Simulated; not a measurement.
# CdAs: a trial structure relaxed

Where does CdAs go from the start given, GeS type (Pnma, No. 62)?

Computed with an electronic-structure code (DFT PBE, scalar-relativistic, plane waves, PAW, unless a step's input says otherwise).

### 1 The starting structure

Symmetry: Pnma, No. 62, orthorhombic system. The conventional cell has a = 11.087 Å, b = 3.876 Å, c = 4.567 Å, α = 90.00°, β = 90.00°, γ = 90.00°. Cd (site symmetry m) has 3 As at 2.61 to 2.65 Å as nearest neighbours. As (site symmetry m) is surrounded by 3 Cd at 2.61 to 2.65 Å.

As a file:

```cif
data_structure
_symmetry_space_group_name_H-M 'P 1'
_symmetry_Int_Tables_number 1
_cell_length_a 11.0872
_cell_length_b 3.8763
_cell_length_c 4.5665
_cell_angle_alpha 90.000
_cell_angle_beta 90.000
_cell_angle_gamma 90.000
_cell_volume 196.25
loop_
_atom_site_label
_atom_site_type_symbol
_atom_site_fract_x
_atom_site_fract_y
_atom_site_fract_z
_atom_site_occupancy
Cd1 Cd 0.12100 0.25000 0.10600 1
Cd2 Cd 0.87900 0.75000 0.89400 1
Cd3 Cd 0.37900 0.75000 0.60600 1
Cd4 Cd 0.62100 0.25000 0.39400 1
As1 As 0.85200 0.25000 0.50300 1
As2 As 0.14800 0.75000 0.49700 1
As3 As 0.64800 0.75000 0.00300 1
As4 As 0.35200 0.25000 0.99700 1
```

### 2 A first look at the start

input.yaml

```yaml
crystal:
  lattice:
    - [11.0871546372, 0.0, 0.0]
    - [0.0, 3.876256171, 0.0]
    - [0.0, 0.0, 4.5665483659]
  atoms:
    - { symbol: Cd, position: [0.121, 0.25, 0.106] }
    - { symbol: Cd, position: [0.879, 0.75, 0.894] }
    - { symbol: Cd, position: [0.379, 0.75, 0.606] }
    - { symbol: Cd, position: [0.621, 0.25, 0.394] }
    - { symbol: As, position: [0.852, 0.25, 0.503] }
    - { symbol: As, position: [0.148, 0.75, 0.497] }
    - { symbol: As, position: [0.648, 0.75, 0.003] }
    - { symbol: As, position: [0.352, 0.25, 0.997] }
basis:
  ecutwfc: 420
kpoints:
  mp_grid: { grid: [2, 6, 4] }
hamiltonian:
  xc: pbe
scf:
  occupations: { method: gaussian, width: 0.1 }
  lower_state_search: "off"
output:
  forces: true
  stress: true
  eigenvalues: true
```

Started as:

```sh
$ dft run input.yaml --threads 1 --pin off --max-ram 2560MiB --backend cpu --events-out ev --progress --plain --runs-dir out
```

Output, shortened:

```text
Warning: RAYON_NUM_THREADS=1 ignored (pool sized by the plan → 1); use --threads N
[...]
Pseudopotentials: kind: paw
Pseudopotential: Cd, paw, valence charge 20, recommended cutoff 420 eV (normal), Cd.paw
Pseudopotential: As, paw, valence charge 15, recommended cutoff 420 eV (normal), As.paw
Functional definition: PBE
[...]
Crystal: 8 atoms, lattice volume = 196.255 Å³
Basis set: ecut = 420 eV, 3823 PW (Γ), exchange–correlation on 150×54×64 points (8 copies of the dense FFT grid, shifted against one another)
Bands: 84, of which v1, the nominal top of the filled ones, is band 70 counted from 1 (69 counted from 0)
Symmetry: 8 space group operations
Space group: Pnma (ITA 62), of the structure as read, at distance tolerance 5.8e-5 Å
[...]
Entropy (-TS):   -0.017777 eV (-2.222 meV/atom)
Fermi energy:    10.033823 eV
[...]
--- Forces (eV/Å), atoms counted from 1 ---
  atom   1  Cd    -0.78470860    -0.00000000    -0.48043724
  atom   2  Cd     0.78470860     0.00000000     0.48043724
  atom   3  Cd     0.78470860    -0.00000000    -0.48043724
  atom   4  Cd    -0.78470860     0.00000000     0.48043724
  atom   5  As     0.87480602    -0.00000000    -0.65366071
  atom   6  As    -0.87480602     0.00000000     0.65366071
  atom   7  As    -0.87480602    -0.00000000    -0.65366071
  atom   8  As     0.87480602     0.00000000     0.65366071
[...]
--- Stress (GPa, compression-positive) ---
        1.367250      -0.000000       0.000000
       -0.000000       2.940099       0.000000
        0.000000       0.000000      -1.713005
  P = ⅓ Tr σ = 0.8648 GPa (8.648 kbar)
--- Band table (eV; the first three rows and the last of 24) ---
[...]
```

It took 32 s on 1 thread of Arm Neoverse V1, shared host; peak memory 0.59 GiB.

Read-out: pressure 0.9 GPa, largest force 1.09 eV/Å, gap on this mesh none (metal). Stress or forces are large, so a loose relaxation on a coarse mesh comes first.

(Part 1 of 4 ends here.)
